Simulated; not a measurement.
# Cd2HgTe3: random occupations of a lattice

The task, for Cd2HgTe3: see how the arrangement of the elements on one lattice changes energy, volume and gap.

All numbers below are computed with an electronic-structure code (DFT PBE, scalar-relativistic, plane waves, PAW).

**1. The system as given**

The cell holds 24 atoms (Cd8Hg4Te12): a = 9.079 Å, b = 9.079 Å, c = 11.120 Å, α = 90.00°, β = 90.00°, γ = 120.00°.

The sites of an ideal zinc blende lattice, at a guessed lattice constant, take 8 Cd, 4 Hg; 12 Te (sublattices apart by semicolons), with a shake of 0.02 Å. Warren-Cowley parameters of the first shell (negative: unlike neighbours preferred): Cd-Hg +0.00. In a cell this small the draw can fall short of the order aimed at.

Its coordinates follow in the input file.

**2. Relaxing on a coarse mesh**

A cheap relaxation: coarse mesh, no symmetry, loose thresholds.

Input file input.yaml:

```yaml
crystal:
  lattice:
    - [-6.420135, -6.420135, 0.0]
    - [0.0, 6.420135, 6.420135]
    - [-6.420135, 6.420135, -6.420135]
  atoms:
    - { symbol: Cd, position: [0.8346782614, 0.1659587908, 0.6667177113] }
    - { symbol: Cd, position: [0.3348533225, 0.167449962, 0.665960344] }
    - { symbol: Cd, position: [0.666994631, 0.3383743925, 0.3301691533] }
    - { symbol: Cd, position: [0.1683358642, 0.331915691, 0.3330487514] }
    - { symbol: Cd, position: [0.5017475533, 0.5014434316, 0.9987514465] }
    - { symbol: Cd, position: [0.8353455466, 0.6650500574, 0.6688048782] }
    - { symbol: Cd, position: [0.6697916465, 0.8371725844, 0.3306548141] }
    - { symbol: Cd, position: [0.1701083916, 0.8350340048, 0.3303888319] }
    - { symbol: Te, position: [0.3295276668, 0.1634011176, 0.9185164625] }
    - { symbol: Te, position: [0.8347512312, 0.1672620681, 0.9172079791] }
    - { symbol: Te, position: [0.6680792393, 0.3317566824, 0.5822678575] }
    - { symbol: Te, position: [0.1673010092, 0.3321893542, 0.5836956068] }
    - { symbol: Te, position: [0.501931745, 0.5006916778, 0.2490591218] }
    - { symbol: Te, position: [0.9991819786, 0.4988678784, 0.2517618299] }
    - { symbol: Te, position: [0.3309491157, 0.6633681819, 0.9161482082] }
    - { symbol: Te, position: [0.8379394681, 0.6709826444, 0.9151657198] }
    - { symbol: Te, position: [0.6720602233, 0.8395989629, 0.5836661366] }
    - { symbol: Te, position: [0.1669149733, 0.836293673, 0.5798701243] }
    - { symbol: Te, position: [0.5012755074, 0.0002776161, 0.2483571841] }
    - { symbol: Te, position: [0.9983053445, 0.0047621715, 0.2478902729] }
    - { symbol: Hg, position: [0.4999679135, 0.9985210681, 0.9993655363] }
    - { symbol: Hg, position: [0.9986788559, 0.9970984645, 0.9975869157] }
    - { symbol: Hg, position: [0.9939666447, 0.4954182013, 0.0021396273] }
    - { symbol: Hg, position: [0.3321356069, 0.6636207828, 0.6637959274] }
  symmetry: { detect: false }
basis:
  ecutwfc: 420
kpoints:
  mp_grid: { grid: [2, 2, 1], shift: [0.5, 0.5, 0.0] }
hamiltonian:
  xc: pbe
scf:
  occupations: { method: gaussian, width: 0.1 }
  lower_state_search: "off"
output:
  forces: true
  stress: true
  eigenvalues: true
relax:
  adjacent_minimum: "off"
  f_tol: 0.04
  max_steps: 50
  cell: { stress_tol: 0.3 }
```

Command:

```bash
dft run input.yaml --threads 4 --pin off --max-ram 9216MiB --backend cpu --events-out ev --progress --plain --runs-dir out
```

What it wrote, shortened:

```text
Warning: RAYON_NUM_THREADS=4 ignored (pool sized by the plan → 4); use --threads N
[...]
Pseudopotentials: kind: paw
Pseudopotential: Cd, paw, valence charge 20, recommended cutoff 420 eV (normal), Cd.paw
Pseudopotential: Te, paw, valence charge 16, recommended cutoff 420 eV (normal), Te.paw
Pseudopotential: Hg, paw, valence charge 20, recommended cutoff 420 eV (normal), Hg.paw
Functional definition: PBE
[...]
Crystal: 24 atoms, lattice volume = 793.878 Å³
Basis set: ecut = 420 eV, 15517 PW (Γ), exchange–correlation on 128×128×150 points (8 copies of the dense FFT grid, shifted against one another)
Bands: 260, of which v1, the nominal top of the filled ones, is band 216 counted from 1 (215 counted from 0)
[...]
relax step   4: F+E_penalty+E_count = -205057.66461660 eV  Δ(F+E_penalty+E_count) = -1.403e-2 eV  max|allowed force component| = 3.523e-2 eV/Å  Δτ_max = 0.0000 Å  P = +0.092 GPa  Ω = 871.705 Å³  stress off target by 1.44e-1 GPa  SCF on the basis re-selected at this cell (its energy is not [...]
SCF converged after 5 iterations
Free energy (F): -205057.664617 eV
[...]
E sigma→0 (E₀):  -205057.664617 eV
Fermi energy:    7.409760 eV
[...]
--- Forces (eV/Å), atoms counted from 1 ---
  atom   1  Cd    -0.00731027     0.03292896    -0.01359116
  atom   2  Cd    -0.00083849     0.00696514    -0.02058467
  atom   3  Cd     0.01597234    -0.01408277     0.00024725
  atom   4  Cd     0.02326764    -0.00485234     0.00977212
  atom   5  Cd     0.00931484     0.01314796    -0.00064767
```

**3. More of the same log: elements placed on the zinc blende lattice at random**

The log, continued:

```text
  atom   6  Cd    -0.00491186     0.00586629     0.01052744
  atom   7  Cd     0.00879672    -0.00021850     0.01842540
  atom   8  Cd     0.02391151    -0.01042551     0.01581888
  atom   9  Te    -0.00943994    -0.00103671    -0.00180500
  atom  10  Te    -0.00477868    -0.00461962    -0.00462864
  atom  11  Te    -0.00008992    -0.01046391     0.00817604
  atom  12  Te    -0.00390167    -0.02365856     0.01633461
  atom  13  Te    -0.00916068     0.00017734    -0.00465276
  atom  14  Te    -0.03114515     0.02059634    -0.00153332
  atom  15  Te     0.00303347     0.01014717    -0.00123945
  atom  16  Te    -0.00219014    -0.00457263    -0.01880219
  atom  17  Te     0.01426859    -0.02505762    -0.01695865
  atom  18  Te    -0.00813595     0.00747548    -0.01200736
  atom  19  Te    -0.01578248     0.01980235    -0.01998383
  atom  20  Te    -0.00974830    -0.01118591    -0.01295971
  atom  21  Hg     0.01497675    -0.02530496     0.00500479
  atom  22  Hg     0.00212420     0.02448356     0.01579833
  atom  23  Hg     0.00320501    -0.03523206     0.02485632
  atom  24  Hg    -0.01143449     0.02912044     0.00443298
  max |Σ_I F_I| component: 3.07e-6 eV/Å
--- Stress (GPa, compression-positive) ---
        0.112949      -0.020593      -0.031781
       -0.020593       0.055272      -0.005640
       -0.031781      -0.005640       0.108018
  P = ⅓ Tr σ = 0.0921 GPa (0.921 kbar)
--- Band table (eV) ---
  k-point 0: bands = ["-107.4271", "-107.4257", "-107.4230", "-107.4200", "-95.2003", "-95.2000", "-95.1953", "-95.1879", "-95.1860", "-95.1828", "-95.1790", "-95.1749", "-56.2654", "-56.2649", "-56.2609", "-56.2608", "-56.2605", "-56.2601", "-56.2600", "-56.2563", "-56.2554", "-56.2537", "-56.2503", "-56.2486", "-56.2479", "-56.2475", "-56.2464", "-56.2464", "-56.2440", "-56.2440", "-56.2427", "-56.2402", "-56.2392", "-56.2390", "-56.2363", "-56.2350", "-55.8885", "-55.8866", "-55.8856", "-55.8841", "-55.8835", "-55.8814", "-55.8807", "-55.8797", "-55.8794", "-55.8773", "-55.8769", "-55.8736", "-29.3013", "-29.2992", "-29.2814", "-29.2782", "-29.2724", "-29.2685", "-29.2670", "-29.2632", "-29.2630", "-29.2624", "-29.2603", "-29.2568", "-29.2565", "-29.2560", "-29.2446", "-29.2374", "-29.2249", "-29.2207", "-29.2178", "-29.2135", "-29.2045", "-29.1998", "-29.1956", "-29.1954", "-29.1916", "-29.1881", "-29.1876", "-29.1832", "-29.1753", "-29.1700", "-29.1696", "-29.1676", "-29.1651", "-29.1648", "-29.1620", "-29.1619", "-29.1612", "-29.1599", "-29.1596", "-29.1567", "-29.1547", "-29.1516", "-29.1512", "-29.1504", "-29.1504", "-29.1461", "-29.1440", "-29.1429", "-29.1392", "-29.1390", "-29.1384", "-29.1377", "-29.1295", "-29.1258", "-29.1216", "-29.1153", "-29.1136", "-29.1062", "-29.1036", "-29.0996", "-4.0090", "-3.8806", "-3.8569", "-3.7806", "-3.7350", "-3.7146", "-3.7046", "-3.6801", "-3.6732", "-3.6670", "-3.6633", "-3.6261", "-1.2521", "-1.2452", "-1.2363", "-1.2273", "-1.2230", "-1.2211", "-1.2144", "-1.2063", "-1.2035", "-1.2004", "-1.1946", "-1.1928", "-1.1882", "-1.1595", "-1.1393", "-1.1250", "-1.1204", "-1.1161", "-1.1061", "-1.1050", "-1.0950", "-1.0923", "-1.0903", "-1.0859", "-1.0833", "-1.0782", "-1.0779", "-1.0727", "-1.0676", "-1.0648", "-1.0616", "-1.0584", "-1.0268", "-1.0016", "-0.9641", "-0.9295", "-0.8648", "-0.8508", "-0.7585", "-0.7315", "0.3746", "0.3905", "0.4154", "0.4417", "0.4734", "0.5016", "0.5421", "0.5712", "0.5851", "0.6018", "0.6110", "0.6355", "0.6436", "0.6572", "0.6587", "0.6768", "0.6799", "0.7075", "0.7604", "0.8854", "2.2847", "2.4835", "2.7001", "2.8198", "2.9639", "3.0658", "3.1455", "3.2508", "3.4372", "3.7346", "3.8547", "4.5226", "4.5938", "4.6248", "4.7594", "4.8454", "4.8843", "5.0659", "5.0731", "5.1536", "5.2129", "5.3788", "5.3810", "5.4636", "5.5922", "5.6079", "5.7466", "5.7680", "5.7807", "5.7990", "5.9132", "5.9777", "6.2174", "6.4361", "6.4749", "6.7428", "8.6054", "8.9260", "9.1189", "9.2864", "9.5734", "9.6459", "9.8176", "9.8693", "9.9359", "10.0052", "10.0716", "10.1179", "10.4721", "10.4815", "11.0727", "11.2482", "11.3009", "11.3526", "11.4922", "11.5356", "11.5771", "11.6059", "11.7218", "11.7820", "11.8179", "12.0707", "12.0943", "12.1768", "12.2008", "12.2157", "12.2403", "12.2855", "12.4386", "12.4736", "12.7477", "12.7565", "12.8834", "12.9478", "13.2673", "13.3585", "13.7440", "13.7857", "13.8960", "13.9285"]
  k-point 1: bands = ["-107.4271", "-107.4257", "-107.4230", "-107.4200", "-95.2003", "-95.2000", "-95.1953", "-95.1879", "-95.1860", "-95.1828", "-95.1790", "-95.1749", "-56.2654", "-56.2649", "-56.2609", "-56.2608", "-56.2605", "-56.2601", "-56.2600", "-56.2563", "-56.2554", "-56.2537", "-56.2503", "-56.2486", "-56.2479", "-56.2475", "-56.2464", "-56.2464", "-56.2440", "-56.2440", "-56.2427", "-56.2402", "-56.2392", "-56.2390", "-56.2363", "-56.2350", "-55.8885", "-55.8866", "-55.8856", "-55.8841", "-55.8835", "-55.8814", "-55.8807", "-55.8797", "-55.8794", "-55.8773", "-55.8769", "-55.8736", "-29.3013", "-29.2992", "-29.2814", "-29.2782", "-29.2724", "-29.2685", "-29.2670", "-29.2632", "-29.2630", "-29.2624", "-29.2603", "-29.2568", "-29.2565", "-29.2560", "-29.2446", "-29.2374", "-29.2249", "-29.2207", "-29.2178", "-29.2135", "-29.2045", "-29.1998", "-29.1956", "-29.1954", "-29.1916", "-29.1881", "-29.1876", "-29.1832", "-29.1753", "-29.1700", "-29.1696", "-29.1676", "-29.1651", "-29.1648", "-29.1620", "-29.1619", "-29.1612", "-29.1599", "-29.1596", "-29.1567", "-29.1547", "-29.1516", "-29.1512", "-29.1504", "-29.1504", "-29.1461", "-29.1440", "-29.1429", "-29.1392", "-29.1390", "-29.1384", "-29.1377", "-29.1295", "-29.1258", "-29.1216", "-29.1153", "-29.1136", "-29.1062", "-29.1036", "-29.0996", "-4.0956", "-3.8440", "-3.8119", "-3.7771", "-3.7533", "-3.7388", "-3.6975", "-3.6896", "-3.6791", "-3.6446", "-3.6310", "-3.6224", "-1.2617", "-1.2525", "-1.2448", "-1.2367", "-1.2336", "-1.2277", "-1.2199", "-1.2107", "-1.2022", "-1.1986", "-1.1923", "-1.1867", "-1.1818", "-1.1556", "-1.1433", "-1.1383", "-1.1218", "-1.1173", "-1.1064", "-1.0982", "-1.0957", "-1.0895", "-1.0884", "-1.0862", "-1.0833", "-1.0761", "-1.0747", "-1.0644", "-1.0614", "-1.0600", "-1.0563", "-1.0537", "-1.0166", "-0.9704", "-0.9477", "-0.9099", "-0.8601", "-0.8298", "-0.7884", "-0.7154", "0.3589", "0.3705", "0.4290", "0.4308", "0.5152", "0.5312", "0.5327", "0.5681", "0.5879", "0.6031", "0.6253", "0.6451", "0.6502", "0.6506", "0.6703", "0.6760", "0.6934", "0.7537", "0.7553", "0.8790", "2.2696", "2.3260", "2.4505", "2.7471", "2.8577", "2.9646", "3.0417", "3.0786", "3.3079", "3.4105", "3.5518", "4.9229", "4.9244", "4.9513", "4.9682", "4.9876", "5.1473", "5.1863", "5.2125", "5.2207", "5.2678", "5.2758", "5.6071", "5.6737", "5.7364", "5.7407", "5.8426", "5.8982", "5.9330", "5.9655", "5.9841", "6.0142", "6.0317", "6.2963", "6.7123", "6.8191", "8.0004", "8.7244", "8.8733", "9.0319", "9.1565", "9.2804", "9.4674", "9.6576", "9.6911", "9.7464", "9.8700", "9.8950", "9.9793", "10.1397", "10.1514", "11.2559", "11.4749", "11.4923", "11.5455", "11.5499", "11.6523", "11.6614", "11.6925", "11.7233", "11.7508", "11.9423", "12.1531", "12.4564", "12.4681", "12.5614", "12.5835", "12.6265", "12.7150", "12.7433", "12.7655", "12.7695", "12.8363", "13.2620", "13.2771", "13.3989", "13.8782", "13.8801", "14.2317", "14.2741"]
--- Relaxed structure (3 steps of the walk, 3 accepted, 1 SCFs on fresh bases) ---
  F+E_penalty+E_count = -205057.66461660 eV   max|allowed force component| = 3.523e-2 eV/Å   (the final SCF, on the basis selected at the relaxed cell)
  cell:  # Å, volume = 871.7053 Å³
    - [-6.664624108044648, -6.5744892127924315, 0.03138405881368999]
    - [-0.028516726990288684, 6.57162188096903, 6.663642854387515]
    - [-6.601458419516533, 6.542707583078006, -6.6062118295062024]
  atoms:
    - { symbol: Cd, position: [0.8343311718595501, 0.16693372221183223, 0.6650007061375214] }
    - { symbol: Cd, position: [0.33565743005397397, 0.16760088065978074, 0.664916851777104] }
    - { symbol: Cd, position: [0.6675840640438514, 0.3337228649226569, 0.3319753332315021] }
    - { symbol: Cd, position: [0.16813682882548162, 0.3327441204301163, 0.33253964498717326] }
    - { symbol: Cd, position: [0.5016532450272488, 0.5003621450383658, 0.9994465029897956] }
    - { symbol: Cd, position: [0.8337346288981449, 0.665635489938689, 0.6649307468281979] }
    - { symbol: Cd, position: [0.6684222567902286, 0.8334206171426403, 0.33234689383101423] }
    - { symbol: Cd, position: [0.16802094169561546, 0.8339315421052493, 0.3321867271110469] }
    - { symbol: Te, position: [0.33416066917683507, 0.1686938540051593, 0.915963443651489] }
    - { symbol: Te, position: [0.8323288461600384, 0.16773212000142107, 0.9160630069721525] }
    - { symbol: Te, position: [0.6673006164746518, 0.3335976668541004, 0.5834074176825393] }
    - { symbol: Te, position: [0.16607949639933728, 0.33164377568409753, 0.5835940047809018] }
    - { symbol: Te, position: [0.5004847307212223, 0.5006590412957068, 0.2505335399611947] }
    - { symbol: Te, position: [1.000661058834117, 0.5001058759550674, 0.2515099871226031] }
    - { symbol: Te, position: [0.33389149301519394, 0.6654674068544032, 0.9159320852991344] }
    - { symbol: Te, position: [0.8327143794125081, 0.6669636330220892, 0.9158718853353736] }
    - { symbol: Te, position: [0.669028310869512, 0.834970547181581, 0.5835217823948168] }
    - { symbol: Te, position: [0.16622057733196516, 0.8350056438452854, 0.5832334422309687] }
    - { symbol: Te, position: [0.5007503006209469, 0.0002976640756203186, 0.25075411116778756] }
    - { symbol: Te, position: [1.0006122105119515, 0.0005578912484676124, 0.24975051966214057] }
    - { symbol: Hg, position: [0.4984297986099335, 0.9987088779375201, 0.9984580376267523] }
    - { symbol: Hg, position: [1.0002883541557903, 1.0005124102066403, 0.996520927435757] }
    - { symbol: Hg, position: [1.000399982133232, 0.5009228734721521, -0.0002830863654231519] }
    - { symbol: Hg, position: [0.3339303488786675, 0.666318795411357, 0.662815929048455] }
```

It took 2.1 min on 4 threads of Intel Xeon Platinum 8259CL at 2.50GHz (Skylake/Cascade Lake), shared host; peak memory 2.5 GiB.

The steps of the relaxation:

| step | energy from step 1 (eV/cell) | largest force component (eV/Å) | pressure (GPa) | volume (Å³) |
| --- | --- | --- | --- | --- |
| 1 | 0.0000 | 0.4171 | 4.30 | 793.88 |
| 2 | -0.9692 | 0.1309 | -0.92 | 899.82 |
| 3 | -1.0638 | 0.0352 | 0.10 | 871.71 |
| 4 | -1.0779 | 0.0352 | 0.09 | 871.71 |

Step 1 is the start. Step 4 repeats the geometry before on a plane-wave basis chosen anew for that cell, so the energy can jump there without any move; the table keeps such jumps.

| input's cell | before | after | change |
| --- | --- | --- | --- |
| a (Å) | 9.079 | 9.362 | +3.1 % |
| b (Å) | 9.079 | 9.359 | +3.1 % |
| c (Å) | 11.120 | 11.403 | +2.5 % |
| α (°) | 90.00 | 90.45 | +0.45° |
| β (°) | 90.00 | 89.58 | -0.42° |
| γ (°) | 120.00 | 119.25 | -0.75° |
| volume (Å³/atom) | 33.08 | 36.32 | +9.8 % |

Largest move: Hg23, 0.06 Å, apart from the change of the cell.

[end of part 1 of 3]
